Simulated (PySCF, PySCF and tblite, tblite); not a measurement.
# C5H7F3: a scan of pseudorotation, part 2 of 4

PySCF and tblite. Atoms count from 0. The steps go on from the part before.

## Step 8: Shieldings, coordinate held at 288: PBE0/pcSseg-1

What the job is given:

```
{"job": {"kind": "nmr", "xc": "PBE0", "basis": "pcSseg-1", "every": 2, "pop": false}, "charge": 0, "multiplicity": 1}
F      2.449627    -0.313105     0.385436
C      1.241703    -0.199161    -0.259000
C      0.251602    -1.257526     0.231661
C     -1.116256    -0.664125    -0.097826
C     -0.930149     0.856481    -0.015475
F     -1.591385     1.384625     1.052344
F     -1.489079     1.474248    -1.095773
C      0.570853     1.136530     0.067914
H      1.455578    -0.298440    -1.329208
H      0.377120    -1.369796     1.309744
H      0.410687    -2.225181    -0.238793
H     -1.419600    -0.912465    -1.115540
H     -1.897049    -0.990530     0.586778
H      0.823542     1.426665     1.088636
H      0.857029     1.940069    -0.608366
```

What it wrote:

```text
coarse grid: 13032 points
cycle   1  E = -493.5394972298  dE =  1.099e+00  |g| = 8.247e-01  |ddm| = 3.329e+00
cycle   2  E = -493.4403195816  dE =  9.918e-02  |g| = 1.185e+00  |ddm| = 1.226e+00
cycle   3  E = -493.6529987774  dE = -2.127e-01  |g| = 8.771e-02  |ddm| = 7.439e-01
cycle   4  E = -493.6543737816  dE = -1.375e-03  |g| = 3.942e-02  |ddm| = 8.795e-02
cycle   5  E = -493.6547202414  dE = -3.465e-04  |g| = 4.826e-03  |ddm| = 3.244e-02
cycle   6  E = -493.6547241415  dE = -3.900e-06  |g| = 2.234e-03  |ddm| = 4.930e-03
final grid: 128456 points
cycle   7  E = -493.7234358007  dE = -5.369e-05  |g| = 9.226e-03  |ddm| = 3.203e-02
cycle   8  E = -493.7234184038  dE =  1.740e-05  |g| = 1.376e-02  |ddm| = 1.622e-02
cycle   9  E = -493.7234533057  dE = -3.490e-05  |g| = 8.623e-04  |ddm| = 9.307e-03
cycle  10  E = -493.7234534343  dE = -1.286e-07  |g| = 2.867e-04  |ddm| = 8.603e-04
cycle  11  E = -493.7234534491  dE = -1.486e-08  |g| = 4.495e-05  |ddm| = 2.176e-04
cycle  12  E = -493.7234534495  dE = -3.879e-10  |g| = 1.640e-05  |ddm| = 4.699e-05
converged SCF energy = -493.7234534495

GIAO shielding tensors (ppm)
atom      isotropic    diamagn.    paramagn.     s11        s22        s33       span
  0 F      380.223     470.228     -90.005    366.613    383.072    390.984     24.371
  1 C       91.884     243.479    -151.595     47.989     80.882    146.783     98.794
  2 C      152.116     248.495     -96.379    125.225    155.870    175.254     50.029
  3 C      147.762     250.201    -102.439    124.334    137.140    181.810     57.476
  4 C       51.383     243.036    -191.654     45.372     53.605     55.171      9.799
  5 F      271.125     473.032    -201.907    177.638    305.663    330.073    152.435
  6 F      267.264     473.226    -205.962    177.516    297.163    327.112    149.595
  7 C      138.334     250.360    -112.026    114.963    134.539    165.501     50.538
  8 H       26.376      29.738      -3.362     23.624     26.895     28.610      4.985
  9 H       29.625      30.197      -0.572     26.236     28.147     34.493      8.257
 10 H       29.447      29.435       0.012     25.527     27.079     35.733     10.206
 11 H       29.560      30.123      -0.562     25.302     28.834     34.546      9.244
 12 H       29.205      29.297      -0.093     25.562     27.777     34.275      8.713
 13 H       29.197      29.827      -0.630     25.808     28.800     32.984      7.176
 14 H       28.866      29.207      -0.340     25.503     27.985     33.111      7.608
```

Wall time 16 s (1 thread of INTEL XEON PLATINUM 8581C at 2.10GHz, shared host); peak memory 0.79 GiB.

Key values: HOMO -9.19 eV, LUMO 1.10 eV; dipole 1.68 D.

## Step 9: Shieldings, coordinate held at 36: PBE0/pcSseg-1

What the job is given:

```
{"job": {"kind": "nmr", "xc": "PBE0", "basis": "pcSseg-1", "every": 2, "pop": false}, "charge": 0, "multiplicity": 1}
F      1.836528    -0.122747     1.301901
C      1.283685    -0.188607     0.039658
C      0.220542    -1.299767     0.000539
C     -1.149119    -0.612418    -0.086530
C     -0.884243     0.874566     0.147804
F     -1.091389     1.217515     1.446894
F     -1.751941     1.657030    -0.555714
C      0.563011     1.121653    -0.270401
H      2.127495    -0.374973    -0.632361
H      0.308266    -1.887994     0.913036
H      0.384305    -1.961109    -0.848168
H     -1.588115    -0.720402    -1.078189
H     -1.856532    -0.989139     0.650268
H      0.998572     1.956808     0.276457
H      0.582882     1.334164    -1.338589
```

What it wrote:

```text
coarse grid: 13032 points
cycle   1  E = -493.5389911806  dE =  1.092e+00  |g| = 8.250e-01  |ddm| = 3.326e+00
cycle   2  E = -493.4435162586  dE =  9.547e-02  |g| = 1.178e+00  |ddm| = 1.175e+00
cycle   3  E = -493.6528519244  dE = -2.093e-01  |g| = 8.526e-02  |ddm| = 7.008e-01
cycle   4  E = -493.6541220459  dE = -1.270e-03  |g| = 3.902e-02  |ddm| = 8.559e-02
cycle   5  E = -493.6544627039  dE = -3.407e-04  |g| = 4.242e-03  |ddm| = 3.204e-02
cycle   6  E = -493.6544659158  dE = -3.212e-06  |g| = 1.782e-03  |ddm| = 4.402e-03
final grid: 128456 points
cycle   7  E = -493.7225899879  dE = -5.376e-05  |g| = 8.713e-03  |ddm| = 3.052e-02
cycle   8  E = -493.7225755382  dE =  1.445e-05  |g| = 1.268e-02  |ddm| = 1.499e-02
cycle   9  E = -493.7226063046  dE = -3.077e-05  |g| = 9.011e-04  |ddm| = 8.354e-03
cycle  10  E = -493.7226064386  dE = -1.340e-07  |g| = 2.992e-04  |ddm| = 8.479e-04
cycle  11  E = -493.7226064540  dE = -1.540e-08  |g| = 4.318e-05  |ddm| = 2.155e-04
cycle  12  E = -493.7226064544  dE = -3.630e-10  |g| = 1.341e-05  |ddm| = 4.580e-05
converged SCF energy = -493.7226064544

GIAO shielding tensors (ppm)
atom      isotropic    diamagn.    paramagn.     s11        s22        s33       span
  0 F      353.464     473.393    -119.929    276.648    376.458    407.285    130.636
  1 C       91.077     242.364    -151.286     59.411     81.883    131.938     72.527
  2 C      152.687     247.995     -95.308    126.874    150.848    180.339     53.465
  3 C      148.349     249.564    -101.215    122.057    143.915    179.076     57.020
  4 C       48.138     241.738    -193.600     36.735     53.117     54.561     17.827
  5 F      279.911     473.996    -194.085    214.410    284.404    340.920    126.510
  6 F      285.228     472.086    -186.859    166.223    320.920    368.540    202.318
  7 C      138.315     250.260    -111.945    121.300    136.706    156.938     35.639
  8 H       26.390      29.154      -2.764     22.889     26.120     30.162      7.273
  9 H       29.288      29.245       0.043     25.296     27.688     34.881      9.585
 10 H       29.356      29.487      -0.131     24.820     27.779     35.468     10.648
 11 H       29.584      30.008      -0.424     25.019     28.740     34.992      9.973
 12 H       29.094      29.120      -0.027     25.389     27.647     34.245      8.856
 13 H       29.028      29.039      -0.011     25.972     27.449     33.662      7.690
 14 H       29.514      30.236      -0.722     25.701     28.494     34.346      8.646
```

Run time: 18 s. Hardware: 1 thread of INTEL XEON PLATINUM 8581C at 2.10GHz, shared host; peak memory 0.79 GiB.

Key values: HOMO -9.08 eV, LUMO 0.91 eV; dipole 2.98 D.

## Step 10: Shieldings, coordinate held at 108.2: PBE0/pcSseg-1

What the job is given:

```
{"job": {"kind": "nmr", "xc": "PBE0", "basis": "pcSseg-1", "every": 2, "pop": false}, "charge": 0, "multiplicity": 1}
F      1.557282    -0.283496     1.470200
C      1.267895    -0.225796     0.122691
C      0.212678    -1.275070    -0.223217
C     -1.114385    -0.622939     0.171610
C     -0.893353     0.884372     0.002396
F     -1.368116     1.583370     1.066770
F     -1.601462     1.369786    -1.061901
C      0.608699     1.111123    -0.205568
H      2.223019    -0.374865    -0.390899
H      0.392496    -2.205109     0.311960
H      0.246194    -1.469635    -1.295096
H     -1.951707    -0.958252    -0.436751
H     -1.342703    -0.812921     1.220888
H      0.969793     1.906530     0.445355
H      0.788557     1.384109    -1.243869
```

What it wrote:

```text
coarse grid: 13032 points
cycle   1  E = -493.5405514840  dE =  1.095e+00  |g| = 8.254e-01  |ddm| = 3.319e+00
cycle   2  E = -493.4450585661  dE =  9.549e-02  |g| = 1.177e+00  |ddm| = 1.165e+00
cycle   3  E = -493.6545146145  dE = -2.095e-01  |g| = 8.414e-02  |ddm| = 7.003e-01
cycle   4  E = -493.6557486660  dE = -1.234e-03  |g| = 3.908e-02  |ddm| = 8.562e-02
cycle   5  E = -493.6560901699  dE = -3.415e-04  |g| = 4.221e-03  |ddm| = 3.195e-02
cycle   6  E = -493.6560933447  dE = -3.175e-06  |g| = 1.680e-03  |ddm| = 4.317e-03
final grid: 128456 points
cycle   7  E = -493.7249091442  dE = -5.700e-05  |g| = 9.133e-03  |ddm| = 3.310e-02
cycle   8  E = -493.7248929077  dE =  1.624e-05  |g| = 1.341e-02  |ddm| = 1.550e-02
cycle   9  E = -493.7249266736  dE = -3.377e-05  |g| = 8.673e-04  |ddm| = 8.789e-03
cycle  10  E = -493.7249268014  dE = -1.278e-07  |g| = 3.007e-04  |ddm| = 8.432e-04
cycle  11  E = -493.7249268174  dE = -1.597e-08  |g| = 4.150e-05  |ddm| = 2.288e-04
cycle  12  E = -493.7249268177  dE = -3.211e-10  |g| = 1.425e-05  |ddm| = 4.530e-05
converged SCF energy = -493.7249268177

GIAO shielding tensors (ppm)
atom      isotropic    diamagn.    paramagn.     s11        s22        s33       span
  0 F      373.801     474.360    -100.560    309.123    387.016    425.263    116.140
  1 C       89.565     242.665    -153.101     61.049     79.969    127.677     66.628
  2 C      151.222     248.580     -97.357    131.290    149.036    173.341     42.052
  3 C      147.217     249.040    -101.823    124.074    136.899    180.678     56.603
  4 C       47.397     242.021    -194.624     43.828     44.782     53.580      9.751
  5 F      271.317     472.547    -201.230    176.561    312.121    325.270    148.709
  6 F      272.931     473.079    -200.148    183.482    307.860    327.451    143.969
  7 C      136.512     250.189    -113.677    120.853    131.919    156.764     35.910
  8 H       26.425      29.241      -2.816     22.694     26.277     30.305      7.611
  9 H       29.419      29.263       0.155     25.536     26.906     35.814     10.277
 10 H       29.845      30.259      -0.414     25.699     27.867     35.970     10.271
 11 H       29.320      29.208       0.112     25.431     28.007     34.521      9.091
 12 H       29.003      29.706      -0.703     25.247     28.081     33.683      8.436
 13 H       28.925      28.933      -0.008     25.691     27.721     33.364      7.673
 14 H       29.381      29.922      -0.541     25.540     28.574     34.029      8.489
```

Wall time 18 s (1 thread of INTEL XEON PLATINUM 8581C at 2.10GHz, shared host); peak memory 0.79 GiB.

This run: HOMO -9.15 eV, LUMO 1.09 eV; dipole 2.62 D.

## Step 11: Shieldings, coordinate held at 179.9: PBE0/pcSseg-1

What the job is given:

```
{"job": {"kind": "nmr", "xc": "PBE0", "basis": "pcSseg-1", "every": 2, "pop": false}, "charge": 0, "multiplicity": 1}
F      2.111497    -0.335007     1.004623
C      1.284543    -0.147985    -0.084881
C      0.235520    -1.272808    -0.146091
C     -1.093865    -0.637334     0.262623
C     -0.942539     0.814767    -0.174158
F     -1.795843     1.648849     0.476654
F     -1.256002     0.960954    -1.495541
C      0.519668     1.171148     0.075007
H      1.948232    -0.150874    -0.954706
H      0.523498    -2.087313     0.515765
H      0.172776    -1.656424    -1.163809
H     -1.954787    -1.107251    -0.208615
H     -1.226261    -0.648240     1.344592
H      0.622950     1.531517     1.099121
H      0.857696     1.947194    -0.609071
```

What it wrote:

```text
coarse grid: 13032 points
cycle   1  E = -493.5406502844  dE =  1.093e+00  |g| = 8.233e-01  |ddm| = 3.329e+00
cycle   2  E = -493.4443577425  dE =  9.629e-02  |g| = 1.176e+00  |ddm| = 1.155e+00
cycle   3  E = -493.6535550847  dE = -2.092e-01  |g| = 8.557e-02  |ddm| = 6.978e-01
cycle   4  E = -493.6548499522  dE = -1.295e-03  |g| = 3.887e-02  |ddm| = 8.656e-02
cycle   5  E = -493.6551864379  dE = -3.365e-04  |g| = 4.734e-03  |ddm| = 3.162e-02
cycle   6  E = -493.6551903212  dE = -3.883e-06  |g| = 2.006e-03  |ddm| = 4.902e-03
final grid: 128456 points
cycle   7  E = -493.7240054651  dE = -5.484e-05  |g| = 8.982e-03  |ddm| = 3.034e-02
cycle   8  E = -493.7239895476  dE =  1.592e-05  |g| = 1.325e-02  |ddm| = 1.539e-02
cycle   9  E = -493.7240224672  dE = -3.292e-05  |g| = 8.839e-04  |ddm| = 8.671e-03
cycle  10  E = -493.7240225992  dE = -1.320e-07  |g| = 3.072e-04  |ddm| = 8.614e-04
cycle  11  E = -493.7240226159  dE = -1.669e-08  |g| = 4.597e-05  |ddm| = 2.295e-04
cycle  12  E = -493.7240226162  dE = -3.682e-10  |g| = 1.650e-05  |ddm| = 4.606e-05
converged SCF energy = -493.7240226162

GIAO shielding tensors (ppm)
atom      isotropic    diamagn.    paramagn.     s11        s22        s33       span
  0 F      361.086     472.420    -111.334    311.114    369.630    402.515     91.402
  1 C       91.793     243.448    -151.655     55.032     81.906    138.441     83.408
  2 C      152.536     248.138     -95.602    125.551    153.985    178.071     52.520
  3 C      149.623     249.640    -100.017    128.380    144.731    175.759     47.379
  4 C       48.807     242.850    -194.043     37.278     53.138     56.005     18.727
  5 F      290.147     471.763    -181.615    172.576    321.555    376.311    203.735
  6 F      287.629     474.882    -187.253    222.940    291.080    348.867    125.927
  7 C      138.932     250.251    -111.319    113.266    139.960    163.571     50.305
  8 H       26.319      29.277      -2.957     23.188     26.260     29.510      6.322
  9 H       29.487      29.240       0.247     25.710     27.444     35.307      9.597
 10 H       29.425      29.979      -0.553     25.160     27.894     35.222     10.062
 11 H       29.584      29.366       0.218     25.871     27.610     35.271      9.400
 12 H       29.329      30.244      -0.915     25.660     28.067     34.261      8.600
 13 H       29.230      29.739      -0.508     25.716     28.562     33.413      7.697
 14 H       28.909      29.103      -0.194     25.522     27.929     33.275      7.753
```

Wall time 18 s (1 thread of INTEL XEON PLATINUM 8581C at 2.10GHz, shared host); peak memory 0.79 GiB.

This run: HOMO -9.19 eV, LUMO 1.20 eV; dipole 1.38 D.

## Step 12: Shieldings, coordinate held at 252.1: PBE0/pcSseg-1

What the job is given:

```
{"job": {"kind": "nmr", "xc": "PBE0", "basis": "pcSseg-1", "every": 2, "pop": false}, "charge": 0, "multiplicity": 1}
F      2.452038    -0.310843     0.363459
C      1.241790    -0.155616    -0.267781
C      0.268721    -1.271377     0.133766
C     -1.131093    -0.651143     0.041557
C     -0.915937     0.858937    -0.119582
F     -1.740804     1.580253     0.686659
F     -1.239354     1.260989    -1.383994
C      0.553340     1.135542     0.168965
H      1.454039    -0.154502    -1.342992
H      0.498597    -1.560577     1.160205
H      0.374643    -2.149301    -0.499631
H     -1.687454    -1.022615    -0.818787
H     -1.722395    -0.834606     0.937330
H      0.683902     1.275827     1.242579
H      0.908798     2.019719    -0.356423
```

What it wrote:

```text
coarse grid: 13032 points
cycle   1  E = -493.5408643169  dE =  1.100e+00  |g| = 8.230e-01  |ddm| = 3.332e+00
cycle   2  E = -493.4420285216  dE =  9.884e-02  |g| = 1.182e+00  |ddm| = 1.222e+00
cycle   3  E = -493.6537759328  dE = -2.117e-01  |g| = 8.713e-02  |ddm| = 7.420e-01
cycle   4  E = -493.6551270576  dE = -1.351e-03  |g| = 3.931e-02  |ddm| = 8.786e-02
cycle   5  E = -493.6554713448  dE = -3.443e-04  |g| = 5.016e-03  |ddm| = 3.278e-02
cycle   6  E = -493.6554756585  dE = -4.314e-06  |g| = 2.230e-03  |ddm| = 5.227e-03
final grid: 128456 points
cycle   7  E = -493.7233653573  dE = -5.532e-05  |g| = 8.919e-03  |ddm| = 3.038e-02
cycle   8  E = -493.7233494305  dE =  1.593e-05  |g| = 1.323e-02  |ddm| = 1.583e-02
cycle   9  E = -493.7233817314  dE = -3.230e-05  |g| = 8.614e-04  |ddm| = 9.138e-03
cycle  10  E = -493.7233818552  dE = -1.238e-07  |g| = 2.886e-04  |ddm| = 8.483e-04
cycle  11  E = -493.7233818697  dE = -1.453e-08  |g| = 5.028e-05  |ddm| = 2.121e-04
cycle  12  E = -493.7233818702  dE = -4.479e-10  |g| = 2.029e-05  |ddm| = 5.038e-05
converged SCF energy = -493.7233818702

GIAO shielding tensors (ppm)
atom      isotropic    diamagn.    paramagn.     s11        s22        s33       span
  0 F      381.442     470.288     -88.846    367.546    383.930    392.850     25.305
  1 C       92.164     243.598    -151.434     48.221     81.268    147.003     98.782
  2 C      153.966     248.559     -94.593    124.988    158.542    178.367     53.378
  3 C      149.191     249.904    -100.713    124.514    139.922    183.137     58.623
  4 C       51.656     243.287    -191.631     43.296     53.788     57.883     14.588
  5 F      279.595     472.195    -192.600    165.640    321.007    352.138    186.498
  6 F      270.662     474.517    -203.855    199.488    272.897    339.601    140.113
  7 C      139.674     250.413    -110.738    117.013    139.295    162.715     45.702
  8 H       26.341      29.733      -3.392     23.541     27.072     28.410      4.869
  9 H       29.594      29.981      -0.388     25.790     28.243     34.748      8.957
 10 H       29.328      29.402      -0.074     25.204     27.277     35.502     10.298
 11 H       29.382      29.526      -0.144     25.174     28.452     34.522      9.348
 12 H       29.171      29.633      -0.461     25.122     28.193     34.199      9.078
 13 H       29.384      30.190      -0.806     26.335     28.598     33.219      6.884
 14 H       29.051      29.271      -0.220     26.021     27.646     33.485      7.464
```

It took 18 s on 1 thread of INTEL XEON PLATINUM 8581C at 2.10GHz, shared host; peak memory 0.79 GiB.

This run: HOMO -9.17 eV, LUMO 1.20 eV; dipole 1.48 D.

(Part 2 of 4 ends here.)

Hardware for the timed runs behind this: one thread of Intel Xeon Platinum 8581C. The machines were shared with other jobs.
